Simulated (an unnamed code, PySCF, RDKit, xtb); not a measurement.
# CHB2FO: from the formula to a structure, part 2 of 3

Given the formula CHB2FO and nothing else, which arrangement of the atoms is the most stable in the gas at 400 K, and what are its properties?

xtb, the unnamed code and PySCF; isolated molecules. Earlier steps stand in the parts before.

**6. Refinement at r2SCAN-D4/def2-SVP**

3 candidates are relaxed at r2SCAN-D4/def2-SVP (chosen among the lowest in one piece). The first, c509a:

File input.yaml:

```yaml
crystal:
  periodic: [false, false, false]
  atoms:
    - {symbol: C, position_ang: [-1.829597, -0.508715, 1.140227]}
    - {symbol: B, position_ang: [-3.216890, 0.089678, 1.208572]}
    - {symbol: B, position_ang: [-1.185492, -1.061441, 2.238498]}
    - {symbol: F, position_ang: [-0.646285, -1.555727, 3.289781]}
    - {symbol: O, position_ang: [-4.311909, 0.562986, 1.260391]}
    - {symbol: H, position_ang: [-1.385200, -0.467138, 0.158374]}
basis:
  gaussian: {orbitals: def2-SVP}
hamiltonian: {xc: r2scan, dispersion: d4}
scf: {lower_state_search: off}
relax: {f_tol: 0.003}
```

Run with:

```sh
$ dft run input.yaml --threads 2 --pin off --max-ram 4350MiB --events-out events.jsonl --progress --plain --runs-dir runs
```

Log:

```text
Warning: RAYON_NUM_THREADS=2 ignored (pool sized by the plan → 2); use --threads N
The last accepted step is kept in runs//last_step.txt (removed where the run ends without a failure and the disk answers)
Functional definition: r2SCAN
  name "r2SCAN"
  parameter k0 = 0.174
  parameter k1 = 0.065
  parameter a1 = 4.9479
  exchange = r2scan_x(k0 = k0, k1 = k1, a1 = a1)
  correlation = r2scan_c
these checks for a lower state are left out or cut short: stability, starts, cluster_reference, orbital_swaps, neighbouring_geometries, increment
815 factors; their error is unknown
mean field evaluation 1: about -7151.3503 eV, gradient 7.1e1 eV
mean field evaluation 2: about -7091.1574 eV, gradient 1.7e2 eV
mean field evaluation 4: about -7161.3828 eV, gradient 1.8e1 eV
mean field evaluation 8: about -7162.0240 eV, gradient 1.9e-1 eV
mean field evaluation 16: about -7162.0017 eV, gradient 6.7e-5 eV
mean field -7162.00168379 eV, -263.1987073000 hartree, gradient 6.8e-6 eV, S^2 0.000000; 0 other end points of the search recorded, 0 dependent functions left out
the calculation of the forces begins
reference -7162.00169252 eV, -263.1987076210 hartree; 17, 17 occupied and 58, 58 virtual orbitals, 815 factors
relax step   1: F+E_penalty+E_count = -7162.02706082 eV  Δ(F+E_penalty+E_count) = +0.000e0 eV  max|allowed force component| = 2.165e0 eV/Å  Δτ_max = 0.0000 Å  (16 SCF iters, accepted)
these checks for a lower state are left out or cut short: stability, starts, cluster_reference, orbital_swaps, neighbouring_geometries, increment
815 factors; their error is unknown
mean field -7162.03840418 eV, -263.2000567498 hartree, gradient 1.4e-6 eV, S^2 0.000000; 0 other end points of the search recorded, 0 dependent functions left out
the calculation of the forces begins
reference -7162.03841289 eV, -263.2000570696 hartree; 17, 17 occupied and 58, 58 virtual orbitals, 815 factors
relax step   2: F+E_penalty+E_count = -7162.06379258 eV  Δ(F+E_penalty+E_count) = -3.673e-2 eV  max|allowed force component| = 4.018e-1 eV/Å  Δτ_max = 0.0271 Å  (20 SCF iters, accepted)
these checks for a lower state are left out or cut short: stability, starts, cluster_reference, orbital_swaps, neighbouring_geometries, increment
815 factors; their error is unknown
mean field evaluation 32: about -7162.0446 eV, gradient 4.4e-4 eV
mean field -7162.04464153 eV, -263.2002859682 hartree, gradient 1.6e-6 eV, S^2 0.000000; 0 other end points of the search recorded, 0 dependent functions left out
the calculation of the forces begins
reference -7162.04465021 eV, -263.2002862872 hartree; 17, 17 occupied and 58, 58 virtual orbitals, 815 factors
relax step   3: F+E_penalty+E_count = -7162.07006048 eV  Δ(F+E_penalty+E_count) = -6.268e-3 eV  max|allowed force component| = 1.420e-1 eV/Å  Δτ_max = 0.0226 Å  (22 SCF iters, accepted)
[... 5 lines left out ...]
relax step   4: F+E_penalty+E_count = -7162.07162462 eV  Δ(F+E_penalty+E_count) = -1.564e-3 eV  max|allowed force component| = 1.090e-1 eV/Å  Δτ_max = 0.0181 Å  (21 SCF iters, accepted)
[... 5 lines left out ...]
relax step   5: F+E_penalty+E_count = -7162.07223379 eV  Δ(F+E_penalty+E_count) = -6.092e-4 eV  max|allowed force component| = 1.665e-2 eV/Å  Δτ_max = 0.0132 Å  (21 SCF iters, accepted)
[... 5 lines left out ...]
relax step   6: F+E_penalty+E_count = -7162.07225858 eV  Δ(F+E_penalty+E_count) = -2.479e-5 eV  max|allowed force component| = 3.016e-3 eV/Å  Δτ_max = 0.0020 Å  (14 SCF iters, accepted)
these checks for a lower state are left out or cut short: stability, starts, cluster_reference, orbital_swaps, neighbouring_geometries, increment
815 factors; their error is unknown
mean field -7162.04680401 eV, -263.2003654377 hartree, gradient 1.2e-6 eV, S^2 0.000000; 0 other end points of the search recorded, 0 dependent functions left out
the calculation of the forces begins
reference -7162.04681266 eV, -263.2003657554 hartree; 17, 17 occupied and 58, 58 virtual orbitals, 815 factors
relax step   7: F+E_penalty+E_count = -7162.07226324 eV  Δ(F+E_penalty+E_count) = -4.666e-6 eV  max|allowed force component| = 1.403e-3 eV/Å  Δτ_max = 0.0022 Å  (13 SCF iters, accepted)
Total energy: -7162.07227189 eV, -263.2013013650 hartree
Atom 0 at    -1.831293    -0.499837     1.106601 Å, force     0.000455     0.000146    -0.001403 eV/Å
Atom 1 at    -3.204788     0.082703     1.215865 Å, force     0.001378    -0.000625     0.000023 eV/Å
Atom 2 at    -1.220898    -1.044528     2.234354 Å, force    -0.000312     0.000314    -0.000727 eV/Å
Atom 3 at    -0.680857    -1.538037     3.279862 Å, force     0.000229    -0.000442     0.001401 eV/Å
Atom 4 at    -4.321217     0.552470     1.320083 Å, force    -0.001143     0.000441     0.000287 eV/Å
Atom 5 at    -1.316319    -0.493128     0.139078 Å, force    -0.000606     0.000166     0.000419 eV/Å
Dipole moment:     0.858645    -0.410102     0.120719 e Å
Checks for a lower state left out: stability, starts, cluster_reference, orbital_swaps, neighbouring_geometries, increment
```

It took 9.6 s on 2 threads of Intel Xeon Platinum 8259CL at 2.50GHz (Skylake/Cascade Lake), shared host.

Energy change by step (eV): 0.0000, -0.0367, -0.0430, -0.0446, -0.0452, -0.0452, -0.0452.

After the run. Bond lengths: C1–B2 1.496 Å, C1–B3 1.393 Å, B3–F4 1.276 Å, B2–O5 1.216 Å, C1–H6 1.096 Å. Angles: C1–B2–O5 179.3°, B2–C1–B3 119.7°, C1–B3–F4 178.9°, B2–C1–H6 119.6°, B3–C1–H6 120.7°.

**7. After refinement**

```
label     spin  r2SCAN-D4/def2-SVP (kcal/mol)  r2SCAN-D4/def2-SVP, relaxed (kcal/mol)   time                   note
c509a  singlet                            0.0                                     0.0  9.6 s                       
c026a  singlet                           21.1                                    21.5   11 s                       
c219a  singlet                           21.5                                    21.5  9.6 s  same minimum as c026a
```

c509a: Bond lengths: C1–B2 1.496 Å, C1–B3 1.393 Å, B3–F4 1.276 Å, B2–O5 1.216 Å, C1–H6 1.096 Å. Angles: C1–B2–O5 179.3°, B2–C1–B3 119.7°, C1–B3–F4 178.9°, B2–C1–H6 119.6°, B3–C1–H6 120.7°.

c026a: Bond lengths: C1–B2 1.370 Å, C1–B3 1.359 Å, B3–F4 1.291 Å, B2–O5 1.319 Å, O5–H6 0.965 Å. Angles: C1–B2–O5 178.1°, B2–C1–B3 180.0°, C1–B3–F4 180.0°, B2–O5–H6 117.3°.

c219a: Bond lengths: C1–B2 1.370 Å, C1–B3 1.359 Å, B3–F4 1.291 Å, B2–O5 1.319 Å, O5–H6 0.965 Å. Angles: C1–B2–O5 178.1°, B2–C1–B3 179.9°, C1–B3–F4 180.0°, B2–O5–H6 117.3°.

**8. Are they minima? Harmonic frequencies**

The lowest few in one piece go on as finalists. Harmonic vibrations at r2SCAN-D4/def2-SVP test each finalist and give the zero-point energy and the thermal terms. The first, c509a:

File input.yaml:

```yaml
crystal:
  periodic: [false, false, false]
  atoms:
    - {symbol: C, position_ang: [-1.831293, -0.499837, 1.106601]}
    - {symbol: B, position_ang: [-3.204788, 0.082703, 1.215865]}
    - {symbol: B, position_ang: [-1.220898, -1.044528, 2.234354]}
    - {symbol: F, position_ang: [-0.680857, -1.538037, 3.279862]}
    - {symbol: O, position_ang: [-4.321217, 0.552470, 1.320083]}
    - {symbol: H, position_ang: [-1.316319, -0.493128, 0.139078]}
basis:
  gaussian:
    orbitals: def2-SVP
hamiltonian:
  xc: {name: r2SCAN}
  dispersion: d4
scf:
  lower_state_search: off
phonons: {}
```

Run with:

```sh
$ dft run input.yaml --threads 2 --pin off --max-ram 4350MiB --events-out events.jsonl --progress --plain --runs-dir runs
```

Log (excerpt; [...] marks lines left out):

```text
Warning: RAYON_NUM_THREADS=2 ignored (pool sized by the plan → 2); use --threads N
[... 2 set-up lines as earlier in the session ...]
[...]
815 factors; their error is unknown
[...]
mean field -7162.04680383 eV, -263.2003654310 hartree, gradient 9.1e-6 eV, S^2 0.000000; 0 other end points of the search recorded, 0 dependent functions left out
[...]
reference -7162.04681248 eV, -263.2003657488 hartree; 17, 17 occupied and 58, 58 virtual orbitals, 815 factors
[...]
Atom 4 at    -4.321217     0.552470     1.320083 Å, force    -0.001113     0.000426     0.000277 eV/Å
Atom 5 at    -1.316319    -0.493128     0.139078 Å, force    -0.000598     0.000167     0.000406 eV/Å
Dipole moment:     0.858644    -0.410103     0.120718 e Å
Vibrations: 78.91 367.09 380.61 410.52 522.17 555.25 832.75 902.93 1145.51 1850.91 2036.31 3189.66 cm⁻¹, zero-point energy 0.760805 eV
Checks for a lower state left out: stability, starts, cluster_reference, orbital_swaps, neighbouring_geometries, increment
```

Run time: 25 s. Hardware: 2 threads of Intel Xeon Platinum 8259CL at 2.50GHz (Skylake/Cascade Lake), shared host.

**9. Thermal terms of the finalists**

At 400 K and 1 atm, ideal gas, rigid rotor and harmonic oscillator:

```
label   SMILES     spin  point group  lowest mode (cm⁻¹)  zero-point (kcal/mol)  G − E (kcal/mol)
c509a  O=BC=BF  singlet           Cs                  79                   17.5              -8.0
c026a  OB=C=BF  singlet           Cs                 103                   17.8              -7.2
```

**10. Last filter: a higher level**

Single points at CCSD(T)/def2-TZVP on the refined geometries decide the order.

c509a, CCSD(T)/def2-TZVP:

Changes to input.yaml since step 8:

```diff
@@ -1 +1,3 @@
+basis:
+  gaussian: {orbitals: def2-TZVP}
 crystal:
@@ -9,10 +11,3 @@
     - {symbol: H, position_ang: [-1.316319, -0.493128, 0.139078]}
-basis:
-  gaussian:
-    orbitals: def2-SVP
-hamiltonian:
-  xc: {name: r2SCAN}
-  dispersion: d4
-scf:
-  lower_state_search: off
-phonons: {}
+total_charge: 0
+correlation: {method: ccsd_t, frozen_orbitals: {F: 1, C: 1, B: 1, O: 1, H: 0}}
```

Run with:

```sh
$ dft run input.yaml --threads 2 --pin off --max-ram 4350MiB --events-out events.jsonl --progress --plain --runs-dir runs
```

Log (excerpt; [...] marks lines left out):

```text
Warning: RAYON_NUM_THREADS=2 ignored (pool sized by the plan → 2); use --threads N
Functional definition: HF
  name "HF"
[...]
1058 factors; integrals over basis functions are off by at most 1.4e-3 eV
[...]
mean field -7137.49040234 eV, -262.2979343211 hartree, gradient 7.5e-6 eV, S^2 0.000000; 1 other end points of the search recorded, 0 dependent functions left out
5 core orbitals not correlated: weight in the atoms' cores, before any rotation towards them, 1.000 or more for the frozen orbitals, at most 0.000 for the correlated occupied ones
reference -7137.49040234 eV, -262.2979343211 hartree; 12, 12 occupied and 144, 144 virtual orbitals, 1058 factors
second order -21.82312072 eV of doubles, -0.00000000 eV of singles
cycle   1  -21.39636108 eV  change    4.3e-1 eV  update   1.2e-1
[...]
cycle  12  -22.06398280 eV  change   -3.5e-6 eV  update   2.7e-6
perturbative correction -0.94183386 eV, -0.0346117561 hartree
Total energy: -7160.49621900 eV, -263.1433824896 hartree
```

Wall time 20 s (2 threads of Intel Xeon Platinum 8259CL at 2.50GHz (Skylake/Cascade Lake), shared host); peak memory 0.97 GiB.

**11. c026a at CCSD(T)/def2-TZVP**

File input.yaml:

```yaml
crystal:
  periodic: [false, false, false]
  atoms:
    - symbol: C
      position_ang: [-1.972706, -0.499218, 2.088780]
    - symbol: B
      position_ang: [-1.959570, -0.428894, 0.720902]
    - symbol: B
      position_ang: [-1.986696, -0.569241, 3.446061]
    - symbol: F
      position_ang: [-1.999806, -0.635695, 4.734994]
    - symbol: O
      position_ang: [-1.904260, -0.349815, -0.595034]
    - symbol: H
      position_ang: [-2.713167, -0.542609, -1.084848]
basis:
  gaussian:
    orbitals: def2-TZVP
correlation:
  method: ccsd_t
  frozen_orbitals: {F: 1, C: 1, B: 1, O: 1, H: 0}
```

Run with:

```sh
$ dft run input.yaml --threads 2 --pin off --max-ram 4350MiB --events-out events.jsonl --progress --plain --runs-dir runs
```

Log (excerpt; [...] marks lines left out):

```text
Warning: RAYON_NUM_THREADS=2 ignored (pool sized by the plan → 2); use --threads N
[... 2 set-up lines as earlier in the session ...]
[...]
1061 factors; integrals over basis functions are off by at most 1.4e-3 eV
[...]
mean field -7136.49823147 eV, -262.2614727144 hartree, gradient 7.6e-6 eV, S^2 0.000000; 0 other end points of the search recorded, 0 dependent functions left out
5 core orbitals not correlated: weight in the atoms' cores, before any rotation towards them, 1.000 or more for the frozen orbitals, at most 0.000 for the correlated occupied ones
reference -7136.49823147 eV, -262.2614727144 hartree; 12, 12 occupied and 144, 144 virtual orbitals, 1061 factors
second order -21.80512330 eV of doubles, -0.00000000 eV of singles
cycle   1  -21.37953285 eV  change    4.3e-1 eV  update   1.1e-1
[...]
cycle  11  -21.98357888 eV  change    1.6e-5 eV  update   7.6e-6
perturbative correction -0.98224602 eV, -0.0360968756 hartree
Total energy: -7159.46405638 eV, -263.1054512128 hartree
```

Wall time 31 s (2 threads of Intel Xeon Platinum 8259CL at 2.50GHz (Skylake/Cascade Lake), shared host); peak memory 1.4 GiB.

**12. Putting it together**

Energies in kcal/mol from c509a; G adds the thermal terms to the CCSD(T)/def2-TZVP energy. The columns left of the relaxed level are at the tight-binding geometries.

```
label   SMILES     spin  GFN2-xTB  HF/STO-3G  r2SCAN-D4/def2-SVP  r2SCAN-D4/def2-SVP, relaxed  HF/def2-TZVP  MP2/def2-TZVP  CCSD(T)/def2-TZVP     G  share at equilibrium     T1
c509a  O=BC=BF  singlet       0.0        0.0                 0.0                          0.0           0.0            0.0                0.0   0.0               100.0 %  0.017
c026a  OB=C=BF  singlet      25.5       42.7                21.1                         21.5          22.9           23.3               23.8  24.6               < 0.1 %  0.015
```

Lowest found: c509a, `O=BC=BF`, a singlet of point group Cs. Bond lengths: C1–B2 1.496 Å, C1–B3 1.393 Å, B3–F4 1.276 Å, B2–O5 1.216 Å, C1–H6 1.096 Å. Angles: C1–B2–O5 179.3°, B2–C1–B3 119.7°, C1–B3–F4 178.9°, B2–C1–H6 119.6°, B3–C1–H6 120.7°.

```xyz
6

C    -1.8313   -0.4998    1.1066
B    -3.2048    0.0827    1.2159
B    -1.2209   -1.0445    2.2344
F    -0.6809   -1.5380    3.2799
O    -4.3212    0.5525    1.3201
H    -1.3163   -0.4931    0.1391
```

**13. Density, orbitals and dipole (PBE0/def2-TZVPD)**

File input.yaml:

```yaml
basis:
  gaussian:
    orbitals: def2-TZVPD
crystal:
  periodic: [false, false, false]
  atoms:
    - {symbol: C, position_ang: [-1.831293, -0.499837, 1.106601]}
    - {symbol: B, position_ang: [-3.204788, 0.082703, 1.215865]}
    - {symbol: B, position_ang: [-1.220898, -1.044528, 2.234354]}
    - {symbol: F, position_ang: [-0.680857, -1.538037, 3.279862]}
    - {symbol: O, position_ang: [-4.321217, 0.552470, 1.320083]}
    - {symbol: H, position_ang: [-1.316319, -0.493128, 0.139078]}
hamiltonian:
  xc: {name: PBE0}
output: {forces: true, orbitals: {seedname: orbitals}}
```

Run with:

```sh
$ dft run input.yaml --threads 2 --pin off --max-ram 4350MiB --events-out events.jsonl --progress --plain --runs-dir runs
```

Log (excerpt; [...] marks lines left out):

```text
Warning: RAYON_NUM_THREADS=2 ignored (pool sized by the plan → 2); use --threads N
Functional definition: PBE0
  name "PBE0"
[...]
936 factors; their error is unknown
[...]
mean field -7166.13717781 eV, -263.3506839024 hartree, gradient 3.8e-5 eV, S^2 0.000000; 0 other end points of the search recorded, 0 dependent functions left out
[...]
reference -7166.13722081 eV, -263.3506854825 hartree; 17, 17 occupied and 183, 183 virtual orbitals, 936 factors
[...]
Atom 1 at    -3.204788     0.082703     1.215865 Å, force    -0.313325     0.135593     0.013802 eV/Å
Atom 2 at    -1.220898    -1.044528     2.234354 Å, force    -0.027121     0.025422    -0.055129 eV/Å
Atom 3 at    -0.680857    -1.538037     3.279862 Å, force    -0.135698     0.128983    -0.283192 eV/Å
Atom 4 at    -4.321217     0.552470     1.320083 Å, force     0.476353    -0.201482    -0.040173 eV/Å
Atom 5 at    -1.316319    -0.493128     0.139078 Å, force    -0.150503    -0.011557     0.322259 eV/Å
Dipole moment:     0.910431    -0.428264     0.100947 e Å
```

Wall time 6 s (2 threads of Intel Xeon Platinum 8259CL at 2.50GHz (Skylake/Cascade Lake), shared host).

[end of part 2 of 3]
